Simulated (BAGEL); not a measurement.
# C3H8BN (SMILES BN(C)C=C): a chain of runs

Aim: a single-point energy (singlet C3H8BN, HF/6-31G*), then the energy (triplet C3H8BN, NEVPT2(4,4)/6-31G*) of C3H8BN. 

The results are computed with BAGEL 1.2.2.

### Step 1. Starting point

C3H8BN has 13 atoms, charge 0, and is taken as a singlet. SMILES: `BN(C)C=C`. The coordinates come from a PBE0-D4/def2-TZVP relaxation. This is one conformer, not always the lowest.

Bond lengths: B1–N2 1.399 Å, N2–C3 1.449 Å, N2–C4 1.395 Å, C4–C5 1.331 Å, B1–H6 1.195 Å, B1–H7 1.195 Å, C3–H8 1.094 Å, C3–H9 1.094 Å, C3–H10 1.087 Å, C4–H11 1.084 Å, C5–H12 1.082 Å, C5–H13 1.081 Å. Some angles: B1–N2–C3 122.3°, B1–N2–C4 121.2°, C3–N2–C4 116.5°, N2–C4–C5 126.4°, N2–B1–H6 118.5°, N2–B1–H7 119.0°, N2–C3–H8 110.7°, N2–C3–H9 110.7°, N2–C3–H10 109.1°, N2–C4–H11 112.9°.

### Step 2. The energy at HF/6-31G(d) (density fitting with svp-jkfit, spherical functions) (run 1)

File calc.json:

```json
{ "bagel" : [

{
  "title" : "molecule",
  "basis" : "6-31gs.json",
  "df_basis" : "svp-jkfit",
  "geometry" : [
    { "atom" : "B", "xyz" : [ -0.30122234,  0.70014353, -3.49788306 ] },
    { "atom" : "N", "xyz" : [  0.07237651,  0.23602679, -0.92275327 ] },
    { "atom" : "C", "xyz" : [  2.43472314,  0.80615716,  0.33769406 ] },
    { "atom" : "C", "xyz" : [ -1.83284537, -0.80861381,  0.56842962 ] },
    { "atom" : "C", "xyz" : [ -1.68960413, -1.32904438,  3.02412872 ] },
    { "atom" : "H", "xyz" : [ -2.30149745,  0.18046884, -4.40910899 ] },
    { "atom" : "H", "xyz" : [  1.38422439,  1.59795241, -4.70296141 ] },
    { "atom" : "H", "xyz" : [  3.26166729, -0.90574573,  1.15065424 ] },
    { "atom" : "H", "xyz" : [  2.13765819,  2.16392539,  1.86856119 ] },
    { "atom" : "H", "xyz" : [  3.74751588,  1.60570029, -1.02593231 ] },
    { "atom" : "H", "xyz" : [ -3.54890566, -1.19109438, -0.48301400 ] },
    { "atom" : "H", "xyz" : [ -0.01851932, -0.98001197,  4.14908268 ] },
    { "atom" : "H", "xyz" : [ -3.30702072, -2.14200456,  3.97163740 ] }
  ]
},
{ "title" : "hf" },
{ "title" : "print", "file" : "orbitals.molden", "orbitals" : true }

]}
```

The basis set 6-31G* is read from a file made from the Basis Set Exchange's data (not shown).

Started as:

```
$ BAGEL_NUM_THREADS=1 BAGEL calc.json > calc.out
```

Output:

```text
* using 1 threads per process

  ===============================================================
  ===============================================================

  *** Geometry ***

  { "atom" : "B", "xyz" : [     -0.301222,      0.700144,     -3.497883 ] },
  { "atom" : "N", "xyz" : [      0.072377,      0.236027,     -0.922753 ] },
  { "atom" : "C", "xyz" : [      2.434723,      0.806157,      0.337694 ] },
  { "atom" : "C", "xyz" : [     -1.832845,     -0.808614,      0.568430 ] },
  { "atom" : "C", "xyz" : [     -1.689604,     -1.329044,      3.024129 ] },
  { "atom" : "H", "xyz" : [     -2.301497,      0.180469,     -4.409109 ] },
  { "atom" : "H", "xyz" : [      1.384224,      1.597952,     -4.702961 ] },
  { "atom" : "H", "xyz" : [      3.261667,     -0.905746,      1.150654 ] },
  { "atom" : "H", "xyz" : [      2.137658,      2.163925,      1.868561 ] },
  { "atom" : "H", "xyz" : [      3.747516,      1.605700,     -1.025932 ] },
  { "atom" : "H", "xyz" : [     -3.548906,     -1.191094,     -0.483014 ] },
  { "atom" : "H", "xyz" : [     -0.018519,     -0.980012,      4.149083 ] },
  { "atom" : "H", "xyz" : [     -3.307021,     -2.142005,      3.971637 ] },

  Number of auxiliary basis functions:      521

  Since a DF basis is specified, we compute 2- and 3-index integrals:
    o Being stored without compression. Storage requirement is 0.031 GB

  Number of basis functions:       86
  Number of electrons      :       38

    * METHOD: MOLECULE                             0.32

  *** RHF ***

  === Nuclear Repulsion ===
   163.9082950478

      * DIIS with orbital gradients will be used.

  === RHF iteration (6-31gs.json) ===
      0       -197.23844464          0.01641315           0.07
      1       -197.36372310          0.00785260           0.07
      2       -197.39032987          0.00233951           0.07
      3       -197.39305930          0.00042171           0.07
      4       -197.39317256          0.00011857           0.07
      5       -197.39318104          0.00002961           0.07
      6       -197.39318206          0.00001456           0.07
      7       -197.39318231          0.00000385           0.07
      8       -197.39318233          0.00000173           0.07
      9       -197.39318233          0.00000052           0.07
     10       -197.39318234          0.00000026           0.07
     11       -197.39318234          0.00000008           0.07
     12       -197.39318234          0.00000003           0.07
     13       -197.39318234          0.00000001           0.07
     14       -197.39318234          0.00000000           0.07
    * SCF iteration converged.

    * Permanent dipole moment:
           (   -0.230336,    -0.016966,    -0.288762) a.u.

    * METHOD: HF                                   1.24

    * METHOD: PRINT                                0.02

  ===============================================================
```

Wall time 1.7 s (1 thread of Arm Neoverse V1, shared host); peak memory 0.14 GiB.

### Step 3. The triplet: a single-point energy at NEVPT2(4,4)/6-31G(d) (density fitting with svp-jkfit, spherical functions, 2 states averaged) (run 2)

File input.json:

```json
{ "bagel" : [

{
  "title" : "molecule",
  "basis" : "6-31gs.json",
  "df_basis" : "svp-jkfit",
  "angstrom" : "false",
  "geometry" : [
    { "atom" : "B", "xyz" : [ -0.30122234,  0.70014353, -3.49788306 ] },
    { "atom" : "N", "xyz" : [  0.07237651,  0.23602679, -0.92275327 ] },
    { "atom" : "C", "xyz" : [  2.43472314,  0.80615716,  0.33769406 ] },
    { "atom" : "C", "xyz" : [ -1.83284537, -0.80861381,  0.56842962 ] },
    { "atom" : "C", "xyz" : [ -1.68960413, -1.32904438,  3.02412872 ] },
    { "atom" : "H", "xyz" : [ -2.30149745,  0.18046884, -4.40910899 ] },
    { "atom" : "H", "xyz" : [  1.38422439,  1.59795241, -4.70296141 ] },
    { "atom" : "H", "xyz" : [  3.26166729, -0.90574573,  1.15065424 ] },
    { "atom" : "H", "xyz" : [  2.13765819,  2.16392539,  1.86856119 ] },
    { "atom" : "H", "xyz" : [  3.74751588,  1.60570029, -1.02593231 ] },
    { "atom" : "H", "xyz" : [ -3.54890566, -1.19109438, -0.48301400 ] },
    { "atom" : "H", "xyz" : [ -0.01851932, -0.98001197,  4.14908268 ] },
    { "atom" : "H", "xyz" : [ -3.30702072, -2.14200456,  3.97163740 ] }
  ]
},
{
  "title" : "hf"
},
{
  "title" : "casscf",
  "nstate" : 2,
  "nact" : 4,
  "nclosed" : 17,
  "nspin" : 2,
  "active" : [13, 19, 20, 24],
  "maxiter" : 200,
  "natocc" : "true"
},
{
  "title" : "nevpt2",
  "nstate" : 2,
  "nact" : 4,
  "nclosed" : 17,
  "nspin" : 2,
  "active" : [13, 19, 20, 24],
  "maxiter" : 200,
  "natocc" : "true",
  "ncore" : 5
}

]}
```

The basis set 6-31G* is read from a file made from the Basis Set Exchange's data (not shown).

Started as:

```
$ BAGEL_NUM_THREADS=1 BAGEL input.json > input.out
```

Output:

```text
* using 1 threads per process

  ===============================================================
  ===============================================================

  *** Geometry ***

  { "atom" : "B", "xyz" : [     -0.301222,      0.700144,     -3.497883 ] },
  { "atom" : "N", "xyz" : [      0.072377,      0.236027,     -0.922753 ] },
  { "atom" : "C", "xyz" : [      2.434723,      0.806157,      0.337694 ] },
  { "atom" : "C", "xyz" : [     -1.832845,     -0.808614,      0.568430 ] },
  { "atom" : "C", "xyz" : [     -1.689604,     -1.329044,      3.024129 ] },
  { "atom" : "H", "xyz" : [     -2.301497,      0.180469,     -4.409109 ] },
  { "atom" : "H", "xyz" : [      1.384224,      1.597952,     -4.702961 ] },
  { "atom" : "H", "xyz" : [      3.261667,     -0.905746,      1.150654 ] },
  { "atom" : "H", "xyz" : [      2.137658,      2.163925,      1.868561 ] },
  { "atom" : "H", "xyz" : [      3.747516,      1.605700,     -1.025932 ] },
  { "atom" : "H", "xyz" : [     -3.548906,     -1.191094,     -0.483014 ] },
  { "atom" : "H", "xyz" : [     -0.018519,     -0.980012,      4.149083 ] },
  { "atom" : "H", "xyz" : [     -3.307021,     -2.142005,      3.971637 ] },

  Number of auxiliary basis functions:      521

  Since a DF basis is specified, we compute 2- and 3-index integrals:
    o Being stored without compression. Storage requirement is 0.031 GB

  Number of basis functions:       86
  Number of electrons      :       38

    * METHOD: MOLECULE                             0.31

  *** RHF ***

  === Nuclear Repulsion ===
   163.9082950478

      * DIIS with orbital gradients will be used.

  === RHF iteration (6-31gs.json) ===
      0       -197.23844464          0.01641315           0.07
      1       -197.36372310          0.00785260           0.07
      2       -197.39032987          0.00233951           0.07
      3       -197.39305930          0.00042171           0.07
      4       -197.39317256          0.00011857           0.07
      5       -197.39318104          0.00002961           0.07
      6       -197.39318206          0.00001456           0.07
      7       -197.39318231          0.00000385           0.07
      8       -197.39318233          0.00000173           0.07
      9       -197.39318233          0.00000052           0.07
     10       -197.39318234          0.00000026           0.07
     11       -197.39318234          0.00000008           0.07
     12       -197.39318234          0.00000003           0.07
     13       -197.39318234          0.00000001           0.07
     14       -197.39318234          0.00000000           0.07
    * SCF iteration converged.

    * Permanent dipole moment:
           (   -0.230336,    -0.016966,    -0.288762) a.u.

    * METHOD: HF                                   1.23

  ---------------------------
      CASSCF calculation
  ---------------------------

    ==== Active orbitals : =====
         Orbital 13
         Orbital 19
         Orbital 20
         Orbital 24
    ============================

    * nstate   :      2
    * nclosed  :     17
    * nact     :      4
    * nvirt    :     65
  === CASSCF iteration (6-31gs.json) ===

    * Using the second-order algorithm

      0  0      -197.16665180     1.37e-02      0.04
      0  1      -196.98690371     0.00e+00      0.04

      1  0      -197.23137706     5.00e-03      0.48
      1  1      -197.04981479     0.00e+00      0.48

      2  0      -197.24948145     1.20e-03      0.48
      2  1      -197.07681176     0.00e+00      0.48

      3  0      -197.25092914     6.47e-04      0.48
      3  1      -197.08066143     0.00e+00      0.48

      4  0      -197.25132003     4.43e-04      0.51
      4  1      -197.08173963     0.00e+00      0.51

      5  0      -197.25218953     6.27e-04      0.41
      5  1      -197.08332449     0.00e+00      0.41

      6  0      -197.25255698     2.53e-04      0.45
      6  1      -197.08368511     0.00e+00      0.45

      7  0      -197.25271776     8.64e-05      0.42
      7  1      -197.08360569     0.00e+00      0.42

      8  0      -197.25279374     3.31e-05      0.44
      8  1      -197.08354326     0.00e+00      0.44

      9  0      -197.25282660     1.32e-05      0.43
      9  1      -197.08351276     0.00e+00      0.43

     10  0      -197.25284042     5.35e-06      0.43
     10  1      -197.08349935     0.00e+00      0.43

     11  0      -197.25284617     2.19e-06      0.43
     11  1      -197.08349366     0.00e+00      0.43

     12  0      -197.25284855     9.03e-07      0.43
     12  1      -197.08349129     0.00e+00      0.43

     13  0      -197.25284954     3.72e-07      0.43
     13  1      -197.08349031     0.00e+00      0.43

     14  0      -197.25284994     1.54e-07      0.44
     14  1      -197.08348990     0.00e+00      0.44

     15  0      -197.25285011     6.35e-08      0.40
     15  1      -197.08348973     0.00e+00      0.40

     16  0      -197.25285018     2.62e-08      0.38
     16  1      -197.08348966     0.00e+00      0.38

     17  0      -197.25285021     1.08e-08      0.39
     17  1      -197.08348963     0.00e+00      0.39

     18  0      -197.25285022     4.49e-09      0.36
     18  1      -197.08348962     0.00e+00      0.36

    * Second-order optimization converged. *

     guess   0:   closed 1...                 open .11.
     guess   1:   closed 1...                 open .1.1

  === FCI iteration ===

      0  0      -197.24827911     1.72e-02      0.00
      0  1      -197.07903682     1.31e-02      0.00

      1  0      -197.25282776     8.25e-04      0.00
      1  1      -197.08323368     2.46e-03      0.00

      2  0      -197.25284942     1.82e-04      0.00
      2  1      -197.08348170     5.18e-04      0.00

      3  0      -197.25285016     4.62e-05      0.00
      3  1      -197.08348948     6.85e-05      0.00

      4  0      -197.25285022     6.22e-06      0.00
      4  1      -197.08348962     9.85e-06      0.00

      5  0      -197.25285022     1.05e-07      0.00
      5  1      -197.08348962     6.17e-07      0.00

      6  0 *    -197.25285022     1.38e-12      0.00
      6  1      -197.08348962     4.93e-08      0.00

      7  0 *    -197.25285022     3.82e-15      0.00
      7  1 *    -197.08348962     3.14e-15      0.00

     * ci vector, state   0, <S^2> = 2.0000
       2aa.    -0.9973498020

     * ci vector, state   1, <S^2> = 2.0000
       2a.a    -0.9949420877
       aa.2    -0.0617541503
       a2a.     0.0507347125

    * METHOD: CASSCF                               8.02

    * freezing 5 orbitals

  === DF-NEVPT2 calculation ===

    * 3-index integral transformation done
    * assembly done

      NEVPT2 state 0 correlation energy:   -0.5903957022      0.26

          (+0)     -0.4254742242
          (+0)'    -0.0289050902
          (+1)     -0.0293879618
          (+1)'    -0.0010394566
          (+2)     -0.0008082582
          (-1)     -0.0766634314
          (-1)'    -0.0110631527
          (-2)     -0.0170541270

      NEVPT2 state 0 total energy:       -197.8432459250

    * METHOD: NEVPT2                               0.43

  ===============================================================
```

Run time: 10 s. Hardware: 1 thread of Arm Neoverse V1, shared host; peak memory 0.14 GiB.

### Step 4. Results

| quantity | value |
| --- | --- |
| run 1, HF/6-31G*: total energy | -197.39318 Eh |
| run 1, HF/6-31G*: dipole moment | 0.94 D |
| run 1, HF/6-31G*: HOMO energy | -8.86 eV |
| run 1, HF/6-31G*: LUMO energy | 3.87 eV |
| run 1, HF/6-31G*: HOMO–LUMO gap | 12.73 eV |
| triplet: energy of root 0 | -197.84325 Eh |
